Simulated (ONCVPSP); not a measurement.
# An ONCV potential for silver, from input to tests

Aim: build the potential from the settings below, then test how well it stands in for the atom: other configurations, scattering, ghost states and the plane-wave cutoff that it needs.

The numbers are computed with ONCVPSP 4.0.1.1 (patched build) (PBE, scalar-relativistic, spin-unpolarised reference atom).

## Step 1: The design

The settings as typed:

| Quantity | Value |
| --- | --- |
| element | silver (Ag, Z = 47) |
| type | optimised norm-conserving Vanderbilt (ONCV) |
| frozen core | [Kr] |
| valence charge | 11 |
| reference configuration | 4d10 5s0.75 5p0.25 |
| partial waves | 5s: rc 2.55 bohr, ncon 4, nbas 8, qcut 2.2 1/bohr, 2 projectors, debl 1.6 Ha; 5p: rc 3.20 bohr, ncon 4, nbas 7, qcut 3.1 1/bohr, 1 projector; 4d: rc 1.40 bohr, ncon 4, nbas 9, qcut 9.7 1/bohr, 1 projector; f scattering state at 0.11 Ha: rc 2.80 bohr, ncon 3, nbas 6, qcut 4.5 1/bohr, 3 projectors, debl 1.6 Ha |
| local potential | polynomial inside 1.00 bohr (lpopt 5, dvloc0 1 Ha) |
| core correction | not asked for |

## Step 2: The generation run

Input file Ag.dat:

```
# ATOM AND REFERENCE CONFIGURATION
# atsym  z   nc   nv     iexc    psfile
  Ag 47.00    8    3        4      upf
#
#   n    l    f
    1    0    2.00
    2    0    2.00
    2    1    6.00
    3    0    2.00
    3    1    6.00
    3    2   10.00
    4    0    2.00
    4    1    6.00
    4    2   10.00
    5    0    0.75
    5    1    0.25
#
# PSEUDOPOTENTIAL AND OPTIMIZATION
# lmax
    3
#
#   l,   rc,      ep,       ncon, nbas, qcut
    0    2.55    0.00    4    8    2.20
    1    3.20    0.00    4    7    3.10
    2    1.40    0.00    4    9    9.70
    3    2.80    0.11    3    6    4.50
#
# LOCAL POTENTIAL
# lloc, lpopt,  rc(5),   dvloc0
    4    5    1.00    1.00
#
# VANDERBILT-KLEINMAN-BYLANDER PROJECTORs
# l, nproj, debl
    0    2    1.60
    1    1    2.80
    2    1    3.90
    3    3    1.60
#
# MODEL CORE CHARGE
# icmod, fcfact, rcfact
    0    0.00    0.00
#
# LOG DERIVATIVE ANALYSIS
# epsh1, epsh2, depsh
   -2.00    5.00    0.02
#
# OUTPUT GRID
# rlmax, drl
    6.00    0.01
#
# TEST CONFIGURATIONS
# ncnf
    4
# nvcnf
#   n    l    f
    3
    4    2   10.00
    5    0    1.00
    5    1    0.00
#
    3
    4    2   10.00
    5    0    0.00
    5    1    0.00
#
    3
    4    2    9.00
    5    0    0.00
    5    1    0.00
#
    3
    4    2    9.00
    5    0    2.00
    5    1    0.00
#
```

Launch:

```
oncvpsp.x < Ag.dat > Ag.out
```

What the program wrote to Ag.out (without the consistency checks and plot data):

```text
ONCVPSP  (Optimized Norm-Conservinng Vanderbilt PSeudopotential)
scalar-relativistic version 4.0.1.1, modified

#   n    l    f        energy (Ha)
    1    0    2.00    -9.3089731E+02
    2    0    2.00    -1.3707759E+02
    2    1    6.00    -1.2295432E+02
    3    0    2.00    -2.5146337E+01
    3    1    6.00    -2.0507678E+01
    3    2   10.00    -1.3193929E+01
    4    0    2.00    -3.5138983E+00
    4    1    6.00    -2.1732917E+00
    4    2   10.00    -2.9414377E-01
    5    0    0.75    -1.7630997E-01
    5    1    0.25    -3.8186336E-02

Reference configufation results
  iterations    29
  all-electron total energy (Ha)   -5.31600080D+03

Begin loop to  construct optimized pseudo wave functions
and semi-local pseudopoentials for all angular momenta

   Wellstate for l =  0  n =  7
     eigenvalue =   1.4237
     asymptotic potential =   1.9237
     half-point radius =  5.1257

Calculating optimized projector #   1

 for l=   0

    Fraction of norm inside rc  0.363673
    Optimizing pswf for qcut=   2.20 a_B^-1,  ecut=   2.41 Ha
    Residual kinetic energy error=  5.27D-03 Ha

    Energy error per electron        Cutoff
         Ha          eV             Ha
         0.01000     0.27211        1.91
         0.00100     0.02721       10.39
         0.00010     0.00272       24.83
         0.00001     0.00027       29.79

Calculating optimized projector #   2

 for l=   0

    Fraction of norm inside rc  0.136498
    Optimizing pswf for qcut=   2.20 a_B^-1,  ecut=   2.41 Ha
    Residual kinetic energy error=  1.13D-01 Ha

    Energy error per electron        Cutoff
         Ha          eV             Ha
         0.01000     0.27211        4.46
         0.00100     0.02721       16.21
         0.00010     0.00272       30.63
         0.00001     0.00027       35.18

Calculating optimized projector #   1

 for l=   1

    Fraction of norm inside rc  0.196474
    Optimizing pswf for qcut=   3.10 a_B^-1,  ecut=   4.79 Ha
    Residual kinetic energy error=  1.20D-05 Ha

    Energy error per electron        Cutoff
         Ha          eV             Ha
         0.01000     0.27211        0.50
         0.00100     0.02721        1.25
         0.00010     0.00272        3.62
         0.00001     0.00027        5.56

Calculating optimized projector #   1

 for l=   2

    Fraction of norm inside rc  0.585538
    Optimizing pswf for qcut=   9.69 a_B^-1,  ecut=  46.98 Ha
    Residual kinetic energy error=  2.35D-06 Ha

    Energy error per electron        Cutoff
         Ha          eV             Ha
         0.01000     0.27211       25.67
         0.00100     0.02721       33.13
         0.00010     0.00272       39.01
         0.00001     0.00027       43.81

   Wellstate for l =  3  n =  4
     eigenvalue =   0.1100
     asymptotic potential =   0.6100
     half-point radius = 20.1424

   Wellstate for l =  3  n =  6
     eigenvalue =   1.7100
     asymptotic potential =   2.2100
     half-point radius =  5.6735

   Wellstate for l =  3  n =  7
     eigenvalue =   3.3100
     asymptotic potential =   3.8100
     half-point radius =  4.7554

Calculating optimized projector #   1

 for l=   3

    Fraction of norm inside rc  0.000648
    Optimizing pswf for qcut=   4.50 a_B^-1,  ecut=  10.13 Ha
    Residual kinetic energy error=  1.17D-08 Ha

    Energy error per electron        Cutoff
         Ha          eV             Ha
         0.01000     0.27211        0.23
         0.00100     0.02721        0.43
         0.00010     0.00272        1.22
         0.00001     0.00027        4.00

Calculating optimized projector #   2

 for l=   3

    Fraction of norm inside rc  0.292216
    Optimizing pswf for qcut=   4.50 a_B^-1,  ecut=  10.13 Ha
    Residual kinetic energy error=  7.34D-03 Ha

    Energy error per electron        Cutoff
         Ha          eV             Ha
         0.01000     0.27211        9.76
         0.00100     0.02721       22.84
         0.00010     0.00272       34.73
         0.00001     0.00027       67.79

Calculating optimized projector #   3

 for l=   3

    Fraction of norm inside rc  0.279129
    Optimizing pswf for qcut=   4.50 a_B^-1,  ecut=  10.13 Ha
    Residual kinetic energy error=  1.39D-01 Ha

    Energy error per electron        Cutoff
         Ha          eV             Ha
         0.01000     0.27211       17.58
         0.00100     0.02721       30.69
         0.00010     0.00272       35.38
         0.00001     0.00027       49.43

Construct Vanderbilt / Kleinmman-Bylander projectors

B matrix Hermiticity error, ll=   0
   1   2   -6.8578E-05

  Orthonormal projector coefficients  1.0608E+01  1.2532E+00

B matrix Hermiticity error, ll=   3
   1   2   -1.1450E-06
   1   3   -1.5481E-06
   2   3    5.9516E-05

  Orthonormal projector coefficients  3.9592E+01 -2.8521E+00 -1.4720E+00

Pseudoatom total energy  -37.071471

Diagnostic tests using Vanderbilt-Kleinman-Bylander pseudopotentials
  1 or more projectors used as specified by nproj input data

   l    rcore       rmatch      e in        delta e   norm test  slope test

   0   2.5544077   2.6319651  -0.1763100  -0.0000005   1.0000178   1.0000303
   0   2.5544077   2.6319651   1.4236900   0.0000037   1.0001893   1.0001893

   1   3.2063689   3.3037212  -0.0381863   0.0000000   1.0000009   0.9999986

   2   1.4044043   1.4470450  -0.2941438  -0.0000023   1.0000004   1.0000116

   3   2.8109810   2.8963285   0.1100000  -0.0000232   0.9999690   0.9999690
   3   2.8109810   2.8963285   1.7100000  -0.0000573   1.0003484   1.0003484
   3   2.8109810   2.8963285   3.3100000  -0.0000101   1.0001928   1.0001928

 Testing for bound ghosts
   n   l    E NL Schr. Eq   E Basis Diag.   E Cutoff

       0                       -5.805135     39.96  WARNING - GHOST(-)
   1   0       -0.176310       -0.173160     39.96

       1                       -3.680147     14.84  WARNING - GHOST(-)
   2   1       -0.038186       -0.028828     14.84

   3   2       -0.294146       -0.287767    174.54

 Testing for highly-localized positive-energy ghosts
       l    <radius>/rc     E Basis Diag.   E Cutoff

       0        0.775628        3.198226     39.96  WARNING - GHOST(+)

       3        0.479735       53.113469     36.85  WARNING - GHOST(+)

Test configuration 0

   n   l     f        eae           eps        diff
   1   0  2.0000 -930.89731416
   2   0  2.0000 -137.07758777
   2   1  6.0000 -122.95432166
   3   0  2.0000  -25.14633694
   3   1  6.0000  -20.50767814
   3   2 10.0000  -13.19392929
   4   0  2.0000   -3.51389832
   4   1  6.0000   -2.17329167
   4   2 10.0000   -0.29414377   -0.29414609   -2.32D-06
   5   0  0.7500   -0.17630997   -0.17631045   -4.80D-07
   5   1  0.2500   -0.03818634   -0.03818630    3.77D-08

    Total energies and differences
      AE_ref= -5.31600080D+03  AE_tst= -5.31600080D+03  dif=  0.00D+00
      PS_ref= -3.70714707D+01  PS_tst= -3.70714707D+01  dif=  7.11D-15
      PSP excitation error= -7.11D-15

Test configuration 1

   n   l     f        eae           eps        diff
   1   0  2.0000 -930.87678786
   2   0  2.0000 -137.05765162
   2   1  6.0000 -122.93436299
   3   0  2.0000  -25.12614981
   3   1  6.0000  -20.48749408
   3   2 10.0000  -13.17380009
   4   0  2.0000   -3.49308877
   4   1  6.0000   -2.15230783
   4   2 10.0000   -0.27354493   -0.27355854   -1.36D-05
   5   0  1.0000   -0.16188004   -0.16194561   -6.56D-05

    Total energies and differences
      AE_ref= -5.31600080D+03  AE_tst= -5.31603482D+03  dif= -3.40D-02
      PS_ref= -3.70714707D+01  PS_tst= -3.71055038D+01  dif= -3.40D-02
      PSP excitation error=  1.34D-05

Test configuration 2

   n   l     f        eae           eps        diff
   1   0  2.0000 -931.17794105
   2   0  2.0000 -137.35471882
   2   1  6.0000 -123.23165041
   3   0  2.0000  -25.42459222
   3   1  6.0000  -20.78592568
   3   2 10.0000  -13.47187614
   4   0  2.0000   -3.79534359
   4   1  6.0000   -2.45573665
   4   2 10.0000   -0.57471253   -0.57375897    9.54D-04

    Total energies and differences
      AE_ref= -5.31600080D+03  AE_tst= -5.31574974D+03  dif=  2.51D-01
      PS_ref= -3.70714707D+01  PS_tst= -3.68206063D+01  dif=  2.51D-01
      PSP excitation error=  1.95D-04

Test configuration 3

psatom: WARNING lschvkbb convergence error n,l,iter=   2   1   3
ea(ii),et,emin,emax -3.818630E-02 -4.200493E-02 -4.200493E-02 -4.200493E-02
run_config: WARNING for fully non-local PS atom, stg. 1
 WARNING no output for configuration 4

Test configuration 4

   n   l     f        eae           eps        diff
   1   0  2.0000 -931.03489600
   2   0  2.0000 -137.22433211
   2   1  6.0000 -123.10050469
   3   0  2.0000  -25.29019338
   3   1  6.0000  -20.65155560
   3   2 10.0000  -13.33861188
   4   0  2.0000   -3.64545551
   4   1  6.0000   -2.29872524
   4   2  9.0000   -0.39359455   -0.39549727   -1.90D-03
   5   0  2.0000   -0.20404348   -0.20395830    8.52D-05

    Total energies and differences
      AE_ref= -5.31600080D+03  AE_tst= -5.31588501D+03  dif=  1.16D-01
      PS_ref= -3.70714707D+01  PS_tst= -3.69548533D+01  dif=  1.17D-01
      PSP excitation error= -8.23D-04
```

It took 5 s on 1 thread of Neoverse-V1, shared host.

All-electron and pseudo partial waves u(r) = r·R(r), from the program's wave files:

| r (bohr) | 5p AE | 5p PS | 4d AE | 4d PS |
| --- | --- | --- | --- | --- |
| 0.160 | 0.0258 | 0.0016 | -0.3880 | 0.0203 |
| 0.320 | 0.0778 | 0.0064 | -0.3153 | 0.1387 |
| 0.480 | -0.0367 | 0.0148 | 0.1493 | 0.3654 |
| 0.640 | -0.1277 | 0.0271 | 0.5568 | 0.6205 |
| 0.800 | -0.1486 | 0.0436 | 0.7951 | 0.8096 |
| 0.960 | -0.1165 | 0.0643 | 0.8878 | 0.8932 |
| 1.120 | -0.0571 | 0.0890 | 0.8881 | 0.8900 |
| 1.280 | 0.0114 | 0.1173 | 0.8394 | 0.8395 |
| 1.440 | 0.0792 | 0.1487 | 0.7689 | 0.7689 |
| 1.600 | 0.1416 | 0.1823 | 0.6918 | 0.6918 |
| 1.760 | 0.1970 | 0.2172 | 0.6159 | 0.6159 |
| 1.920 | 0.2450 | 0.2524 | 0.5450 | 0.5450 |
| 2.080 | 0.2859 | 0.2866 | 0.4805 | 0.4805 |
| 2.240 | 0.3203 | 0.3185 | 0.4227 | 0.4227 |
| 2.400 | 0.3490 | 0.3469 | 0.3715 | 0.3715 |
| 2.560 | 0.3725 | 0.3712 | 0.3263 | 0.3263 |
| 2.720 | 0.3916 | 0.3910 | 0.2865 | 0.2865 |
| 2.880 | 0.4067 | 0.4066 | 0.2516 | 0.2516 |
| 3.040 | 0.4184 | 0.4184 | 0.2210 | 0.2210 |
| 3.200 | 0.4272 | 0.4272 | 0.1942 | 0.1942 |
| 3.360 | 0.4333 | 0.4333 | 0.1706 | 0.1706 |
| 3.520 | 0.4372 | 0.4372 | 0.1500 | 0.1500 |
| 3.680 | 0.4391 | 0.4391 | 0.1319 | 0.1319 |
| 3.840 | 0.4393 | 0.4393 | 0.1161 | 0.1161 |
| 4.000 | 0.4381 | 0.4381 | 0.1022 | 0.1022 |
| 4.160 | 0.4355 | 0.4355 | 0.0899 | 0.0899 |

## Step 3: Transferability, from the output's test configurations

1 test gave no usable energy difference (4d9 5s0 5p0).

Energies count from the reference configuration 4d10 5s0.75 5p0.25; the error is all-electron less pseudo.

| valence configuration | charge | ΔE all-electron (eV) | error AE − PS (meV) |
| --- | --- | --- | --- |
| 4d10 5s1 5p0 | 0 | -0.926 | +0.4 |
| 4d10 5s0 5p0 | +1 | 6.832 | +5.3 |
| 4d9 5s2 5p0 | 0 | 3.151 | -22 |

## Step 4: Does it scatter like the atom?

Taken from the files of the generation run. The phase is arctan(r·R′/R) of the radial function R, unwrapped, with energies in Ha. A pole is an energy at which the radial function vanishes at the test radius. The pseudo phase is shifted by a multiple of π to meet the all-electron one at the reference energy. Levels narrower than the energy grid can be missing from the poles. The last column is the largest difference on the grid between −0.5 and +0.5 Ha.

| channel | radius (bohr) | reference (Ha) | poles AE | poles PS | window around the reference with phases within 0.05 rad (Ha) | largest difference near zero (rad) |
| --- | --- | --- | --- | --- | --- | --- |
| s | 2.59 | -0.18 | 0.91 | 0.91, 3.27 | below 2.3 | 0.000 |
| p | 3.24 | -0.04 | 0.67, 3.33 | 0.62, 2.32 | below 0.9 | 0.006 |
| d | 1.42 | -0.29 | 1.50 | 1.49 | below 4.5 | 0.000 |
| f | 2.84 | 0.11 | 1.56, 3.56 | 1.56, 3.56 | below 4.8 | 0.000 |

Phases (rad) along the scan:

| E (Ha) | p AE | p PS | f AE | f PS |
| --- | --- | --- | --- | --- |
| -1.98 | 1.381 | 1.379 | 1.385 | 1.385 |
| -1.62 | 1.353 | 1.352 | 1.367 | 1.367 |
| -1.26 | 1.311 | 1.310 | 1.343 | 1.343 |
| -0.90 | 1.237 | 1.235 | 1.311 | 1.311 |
| -0.54 | 1.058 | 1.056 | 1.262 | 1.262 |
| -0.18 | 0.202 | 0.199 | 1.177 | 1.177 |
| 0.18 | -1.224 | -1.227 | 0.994 | 0.993 |
| 0.54 | -1.517 | -1.529 | 0.372 | 0.372 |
| 0.90 | -1.659 | -1.704 | -0.947 | -0.947 |
| 1.26 | -1.840 | -2.233 | -1.401 | -1.401 |
| 1.62 | -2.643 | -4.375 | -1.601 | -1.601 |
| 1.98 | -4.285 | -4.621 | -1.868 | -1.868 |
| 2.34 | -4.539 | -4.716 | -3.715 | -3.716 |
| 2.70 | -4.629 | -4.800 | -4.479 | -4.479 |
| 3.06 | -4.681 | -4.955 | -4.618 | -4.618 |
| 3.42 | -4.722 | -6.075 | -4.690 | -4.690 |
| 3.78 | -4.763 | -7.550 | -4.748 | -4.748 |
| 4.14 | -4.816 | -7.718 | -4.816 | -4.815 |
| 4.50 | -4.915 | -7.782 | -4.942 | -4.935 |
| 4.86 | -5.300 | -7.821 | -5.495 | -5.384 |

## Step 5: Convergence and ghost test

Read off the output, the cutoffs (Ha) at which the residual kinetic energy of the hardest occupied pseudo-wave falls to 1 and 0.1 mHa per electron: 33 Ha and 39 Ha.

The program's own ghost test: GHOST(-) flagged for s at -158.0 eV, p at -100.1 eV; GHOST(+) flagged for s at 87.0 eV, f at 1445.3 eV.

Cutoff (Ha) at which the first wave of each channel reaches a given error (Ha per electron):

| error | s | p | d | f |
| --- | --- | --- | --- | --- |
| 1.0e-02 | 1.9 | 0.5 | 25.7 | 0.2 |
| 3.2e-03 | 2.9 | 0.8 | 29.6 | 0.3 |
| 1.0e-03 | 10.4 | 1.3 | 33.1 | 0.4 |
| 3.2e-04 | 21.6 | 2.9 | 36.4 | 0.7 |
| 1.0e-04 | 24.8 | 3.6 | 39.0 | 1.2 |
| 3.2e-05 | 26.9 | 4.2 | 41.6 | 2.4 |
| 1.0e-05 | 29.8 | 5.6 | 43.8 | 4.0 |

## Step 6: What came out

| quantity | value |
| --- | --- |
| cutoffs for 1 and 0.1 mHa per electron, occupied waves | 33 Ha and 39 Ha |
| bound ghosts | s at -157.97 eV, p at -100.14 eV |
| GHOST(+) flags | s at 87 eV (1 near or above the test basis's cutoff) |
| largest test error (AE − PS) | -22 meV, for 4d9 5s2 5p0 (1 test unsolved) |
| largest phase difference near zero energy, channels read | 0.006 rad |

In words: A bound ghost (s, p) makes it unfit for use: electrons can fall into a state that the atom doesn't have. By total energies transferability is good where solved: the largest error is 22 meV on 3.2 eV, for 4d9 5s2 5p0. Atomic tests can pass in spite of a ghost, since they solve only for the levels asked. Of the tests 1 gave no usable energy difference, which is a warning in itself. The potential is of middling hardness: the looser tolerance needs 33 Ha. At the looser tolerance the 4d wave is the slowest; 5s needs 10 Ha. Near zero energy the phases of the channels with partial waves agree within 0.006 rad. The program also flags highly localised states, GHOST(+) (s).
